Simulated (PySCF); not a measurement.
# C₄H₉FOSi₂: a tour of settings, part 2 of 2

PySCF 2.14.0. Atoms count from 0.

## 4. Shielding tensors: PBE0/6-31G

What the job is given:

```
{"job": {"kind": "nmr", "xc": "PBE0", "basis": "6-31G", "pop": false, "scf": {"aux": "def2-universal-jfit", "max_cycle": 63}, "grid": 0}, "charge": 0, "multiplicity": 1}
C     -2.692698    -0.049118    -0.302504
C     -1.393331    -0.273358    -0.389845
C     -0.372641     0.242543     0.564248
Si     0.655893     1.632530    -0.287767
O      1.831567     0.675991    -0.923267
Si     2.021509    -0.870028    -0.424173
C      0.630514    -0.865789     0.910309
F      1.239827    -0.545297     2.126183
H     -3.389097    -0.425170    -1.031981
H     -3.114157     0.523826     0.507275
H     -0.994364    -0.854483    -1.212761
H     -0.865135     0.577904     1.480109
H      1.272552     2.548784     0.662131
H     -0.016962     2.245097    -1.422701
H      3.331430    -0.991779     0.190754
H      1.730432    -1.744081    -1.554114
H      0.117664    -1.815541     1.098193
```

Method: GIAO PBE0/6-31G NMR shielding, non-relativistic, gas phase.

What it wrote:

```text
final grid: 15344 points
cycle   1  E = -910.1687163969  dE =  1.239e+00  |g| = 9.106e-01  |ddm| = 3.895e+00
cycle   2  E = -909.8629259555  dE =  3.058e-01  |g| = 1.555e+00  |ddm| = 2.447e+00
cycle   3  E = -910.3330769581  dE = -4.702e-01  |g| = 1.502e-01  |ddm| = 1.715e+00
cycle   4  E = -910.3382345647  dE = -5.158e-03  |g| = 5.400e-02  |ddm| = 2.320e-01
cycle   5  E = -910.3388202263  dE = -5.857e-04  |g| = 1.345e-02  |ddm| = 5.463e-02
cycle   6  E = -910.3388604305  dE = -4.020e-05  |g| = 2.752e-03  |ddm| = 1.600e-02
cycle   7  E = -910.3388621733  dE = -1.743e-06  |g| = 8.634e-04  |ddm| = 3.792e-03
cycle   8  E = -910.3388623537  dE = -1.804e-07  |g| = 3.035e-04  |ddm| = 1.077e-03
cycle   9  E = -910.3388623768  dE = -2.310e-08  |g| = 9.370e-05  |ddm| = 4.464e-04
cycle  10  E = -910.3388623790  dE = -2.209e-09  |g| = 3.006e-05  |ddm| = 1.363e-04
cycle  11  E = -910.3388623792  dE = -2.203e-10  |g| = 2.474e-06  |ddm| = 3.347e-05
converged SCF energy = -910.3388623792

GIAO shielding tensors (ppm)
atom      isotropic    diamagn.    paramagn.     s11        s22        s33       span
  0 C       89.963     256.394    -166.431     -7.768    103.135    174.523    182.292
  1 C       71.379     254.424    -183.045    -41.053     75.744    179.445    220.498
  2 C      159.021     248.372     -89.350    141.397    159.212    176.454     35.057
  3 Si     398.768     879.874    -481.106    333.986    399.232    463.086    129.099
  4 O      353.701     406.111     -52.410    261.950    363.030    436.123    174.172
  5 Si     408.920     879.735    -470.816    345.584    399.388    481.788    136.204
  6 C      111.822     246.124    -134.302     75.325     96.841    163.300     87.975
  7 F      407.099     471.677     -64.578    355.210    399.553    466.534    111.324
  8 H       27.523      29.635      -2.113     24.502     26.452     31.614      7.113
  9 H       27.365      31.647      -4.281     23.977     26.303     31.815      7.839
 10 H       26.992      30.664      -3.673     24.360     24.647     31.968      7.607
 11 H       30.261      32.467      -2.206     26.327     29.200     35.257      8.931
 12 H       27.469      30.142      -2.674     23.342     24.815     34.248     10.906
 13 H       27.805      29.768      -1.963     23.870     25.655     33.890     10.020
 14 H       27.592      29.875      -2.283     23.592     25.051     34.133     10.541
 15 H       27.569      29.214      -1.645     23.759     24.652     34.296     10.537
 16 H       27.826      29.881      -2.055     24.162     28.617     30.700      6.538
```

Run time: 3.1 s. Hardware: 1 thread, shared host.

It converged, yet the result is unsound: the fitting basis def2-universal-jfit is not made for Coulomb and exchange fitting here; grid level 0 is too coarse.

## 5. Ultraviolet spectrum: BP86/pcSseg-0

The job, as its differences from that of step 4:

```diff
@@ -1,2 +1,2 @@
-{"job": {"kind": "nmr", "xc": "PBE0", "basis": "6-31G", "pop": false, "scf": {"aux": "def2-universal-jfit", "max_cycle": 63}, "grid": 0}, "charge": 0, "multiplicity": 1}
+{"job": {"kind": "uv", "xc": "BP86", "basis": "pcSseg-0", "nstates": 6, "ntriplets": 5, "tda": true, "grid": 0, "scf": {"max_cycle": 91}}, "charge": 0, "multiplicity": 1}
 C     -2.692698    -0.049118    -0.302504
```

Level: TDA BP86/pcSseg-0, vertical, gas phase, core orbitals frozen in the response.

What it wrote:

```text
final grid: 15344 points
cycle   1  E = -910.3450482417  dE =  8.967e-01  |g| = 1.004e+00  |ddm| = 4.523e+00
cycle   2  E = -909.3489485937  dE =  9.961e-01  |g| = 2.396e+00  |ddm| = 5.146e+00
cycle   3  E = -910.5113231861  dE = -1.162e+00  |g| = 3.326e-01  |ddm| = 4.403e+00
cycle   4  E = -910.5356707842  dE = -2.435e-02  |g| = 1.393e-01  |ddm| = 6.865e-01
cycle   5  E = -910.5394293356  dE = -3.759e-03  |g| = 3.476e-02  |ddm| = 1.854e-01
cycle   6  E = -910.5397000137  dE = -2.707e-04  |g| = 1.053e-02  |ddm| = 5.517e-02
cycle   7  E = -910.5397234880  dE = -2.347e-05  |g| = 4.320e-03  |ddm| = 1.633e-02
cycle   8  E = -910.5397278434  dE = -4.355e-06  |g| = 1.371e-03  |ddm| = 5.294e-03
cycle   9  E = -910.5397283079  dE = -4.645e-07  |g| = 4.549e-04  |ddm| = 2.496e-03
cycle  10  E = -910.5397283447  dE = -3.680e-08  |g| = 2.271e-04  |ddm| = 9.351e-04
cycle  11  E = -910.5397283563  dE = -1.169e-08  |g| = 3.727e-05  |ddm| = 3.000e-04
cycle  12  E = -910.5397283567  dE = -3.597e-10  |g| = 4.296e-06  |ddm| = 7.239e-05
converged SCF energy = -910.5397283567

Static polarisability (au): isotropic 84.273, principal 67.999 81.071 103.749

Singlet excitations
state   eV       nm        f      main configurations
  1   5.6456    219.6   0.02424   H-1->L 0.63, H->L 0.24, H->L+1 0.10
  2   5.7534    215.5   0.03662   H-1->L 0.35, H->L+1 0.33, H->L 0.27
  3   6.0059    206.4   0.00707   H-2->L 0.79, H->L+1 0.19
  4   6.2687    197.8   0.03012   H->L+2 0.66, H->L+1 0.12, H-2->L 0.08
  5   6.4174    193.2   0.00679   H-1->L+1 0.95
  6   6.5857    188.3   0.09308   H-4->L 0.35, H->L+2 0.24, H->L 0.11

Triplet excitations (Tamm-Dancoff, eV): 4.4328 5.5792 5.7035 5.9249 6.1363
```

It took 8 s on 1 thread, shared host.

It converged, yet the result is unsound: grid level 0 is too coarse. Its HOMO lies at -6.32 eV, against -6.87 eV in step 2 (HSE06/ANO-RCC-VDZP), a different level, so the two don't compare directly.

## 6. Nuclear shieldings: PW91/pcSseg-1

The job, as its differences from that of step 5:

```diff
@@ -1,2 +1,2 @@
-{"job": {"kind": "uv", "xc": "BP86", "basis": "pcSseg-0", "nstates": 6, "ntriplets": 5, "tda": true, "grid": 0, "scf": {"max_cycle": 91}}, "charge": 0, "multiplicity": 1}
+{"job": {"kind": "nmr", "xc": "PW91", "basis": "pcSseg-1", "pop": false, "scf": {"conv": 1e-06, "aux": "def2-qzvpp-jkfit"}}, "charge": 0, "multiplicity": 1}
 C     -2.692698    -0.049118    -0.302504
```

With the program's defaults for keys left out, this is: GIAO PW91/pcSseg-1 NMR shielding, non-relativistic, gas phase.

What it wrote:

```text
final grid: 139848 points
cycle   1  E = -911.5058934655  dE =  9.268e-01  |g| = 1.088e+00  |ddm| = 3.883e+00
cycle   2  E = -910.5573416591  dE =  9.486e-01  |g| = 2.393e+00  |ddm| = 3.924e+00
cycle   3  E = -911.7003290519  dE = -1.143e+00  |g| = 3.417e-01  |ddm| = 3.385e+00
cycle   4  E = -911.7234173759  dE = -2.309e-02  |g| = 1.408e-01  |ddm| = 4.728e-01
cycle   5  E = -911.7276426896  dE = -4.225e-03  |g| = 3.280e-02  |ddm| = 1.594e-01
cycle   6  E = -911.7277901865  dE = -1.475e-04  |g| = 2.011e-02  |ddm| = 4.775e-02
cycle   7  E = -911.7278914940  dE = -1.013e-04  |g| = 6.035e-03  |ddm| = 2.027e-02
cycle   8  E = -911.7278999257  dE = -8.432e-06  |g| = 1.595e-03  |ddm| = 5.671e-03
cycle   9  E = -911.7279004554  dE = -5.297e-07  |g| = 4.839e-04  |ddm| = 1.907e-03
converged SCF energy = -911.7279004554

GIAO shielding tensors (ppm)
atom      isotropic    diamagn.    paramagn.     s11        s22        s33       span
  0 C       64.397     251.698    -187.301    -39.311     79.671    152.831    192.142
  1 C       40.565     257.600    -217.035    -78.460     42.353    157.803    236.263
  2 C      131.549     253.225    -121.676    113.749    131.030    149.868     36.119
  3 Si     325.136     881.421    -556.285    262.800    323.519    389.088    126.288
  4 O      300.927     398.833     -97.905    221.985    314.504    366.293    144.308
  5 Si     333.585     881.080    -547.495    271.410    322.640    406.705    135.294
  6 C       80.828     247.982    -167.155     43.190     63.280    136.012     92.822
  7 F      388.616     474.457     -85.841    329.719    380.251    455.878    126.159
  8 H       26.371      29.292      -2.921     23.438     25.364     30.310      6.871
  9 H       26.266      31.510      -5.244     22.841     25.580     30.379      7.538
 10 H       25.937      33.509      -7.572     22.914     24.184     30.713      7.798
 11 H       28.950      33.847      -4.897     25.820     28.907     32.124      6.305
 12 H       26.047      29.754      -3.707     22.735     23.748     31.658      8.923
 13 H       26.523      29.750      -3.227     23.345     24.727     31.496      8.151
 14 H       26.228      28.818      -2.589     22.989     23.964     31.733      8.744
 15 H       26.096      29.557      -3.461     22.970     23.609     31.710      8.740
 16 H       26.438      31.048      -4.611     22.898     27.155     29.261      6.363
```

It took 25 s on 1 thread, shared host.

Shifts follow as δ = σ(reference) − σ, with reference shieldings (ppm) from runs at the same level and on the same kind of geometry: 1H TMS 31.65, 13C TMS 181.5, 29Si TMS 327.9, 19F CFCl3 137.4, 17O H2O 336.1. The references are single molecules in the gas phase, so shifts against H2O, NH3, PH3, H3PO4 or CFCl3 are not on the usual liquid scales and can be off by tens of ppm.

```csv
atoms,environment,σ (ppm),δ (ppm)
C1,alkene CH,40.6,140.9
C0,terminal =CH2 carbon,64.4,117.1
C6,sp3 CH bonded to F and Si,80.8,100.6
C2,allylic sp3 CH bonded to Si,131.5,49.9
H10,hydrogen on an alkene CH,25.94,5.72
H12,"hydrogen on a silicon bonded to C, O, in a 5-membered ring",26.05,5.61
H15,"hydrogen on a silicon bonded to C, O, in a 5-membered ring",26.10,5.56
H14,"hydrogen on a silicon bonded to C, O, in a 5-membered ring",26.23,5.42
H9,hydrogen on a terminal =CH2 carbon,26.27,5.39
H8,hydrogen on a terminal =CH2 carbon,26.37,5.28
H16,hydrogen on an sp3 CH bonded to F and Si,26.44,5.21
H13,"hydrogen on a silicon bonded to C, O, in a 5-membered ring",26.52,5.13
H11,hydrogen on an allylic sp3 CH bonded to Si,28.95,2.70
Si3,"silicon bonded to C, O, 2 H, in a 5-membered ring",325.1,2.7
Si5,"silicon bonded to C, O, 2 H, in a 5-membered ring",333.6,-5.7
O4,"oxygen bonded to 2 Si, in a 5-membered ring",300.9,35.2
F7,fluorine on an sp3 carbon,388.6,-251.2
```

Ring of atoms C2, Si3, O4, Si5, C6: NICS(0) -3.8, NICS(1) -2.1, NICS(1)zz -3.5 ppm (means of both faces).

## 7. Outcome

What follows sums up all 2 parts.

| quantity | value |
| --- | --- |
| lowest singlet (HSE06/ANO-RCC-VDZP) | 6.11 eV (203 nm), f = 0.052 |
| brightest single state of those computed | state 5, 7.03 eV, f = 0.164 |
| lowest triplet | 4.24 eV |
| largest coupling of the table (wB97X/6-31G) | 1J(Si,H) Si5–H14, -227.5 Hz |
| 13C shifts against TMS (PW91/pcSseg-1) | 140.9, 117.1, 100.6, 49.9 ppm |
| 1H shifts against TMS (PW91/pcSseg-1) | 5.72, 5.61, 5.56, 5.42, 5.39, 5.28, 5.21, 5.13, 2.70 ppm |
| 29Si shifts against TMS (PW91/pcSseg-1) | 2.7, -5.7 ppm |
| 17O shifts against H2O (PW91/pcSseg-1) | 35.2 ppm |
| 19F shifts against CFCl3 (PW91/pcSseg-1) | -251.2 ppm |
| property runs in this session | 5, of which 0 failed and 2 gave unsound results |

**Reading.** The first singlet state (HOMO→LUMO 0.77, HOMO→LUMO+1 0.12) lies at 6.11 eV and is bright; of the 25 states computed, the strongest absorption comes from state 5 at 7.03 eV. The lowest triplet lies 1.88 eV below the lowest singlet. States above −ε(HOMO) lie where TDDFT describes them poorly and they hang on the basis; the brightest is among them. The basis of HSE06/ANO-RCC-VDZP has no diffuse functions, so Rydberg states are missing and the high states are unreliable. Of the pairs tabulated at wB97X/6-31G, Si5–H14 couples most strongly (-227.5 Hz; Fermi contact -228.4 Hz). Couplings across rotatable bonds belong to this one conformer; where others are populated, the observed values are averages. The most deshielded carbon is C1 (alkene CH), at 140.9 ppm: as expected for a trigonal carbon in a double bond. At PW91/pcSseg-1: The largest span, 236 ppm, is at C1, where the paramagnetic term is -217 ppm. Couplings from bases without tight functions are rough.
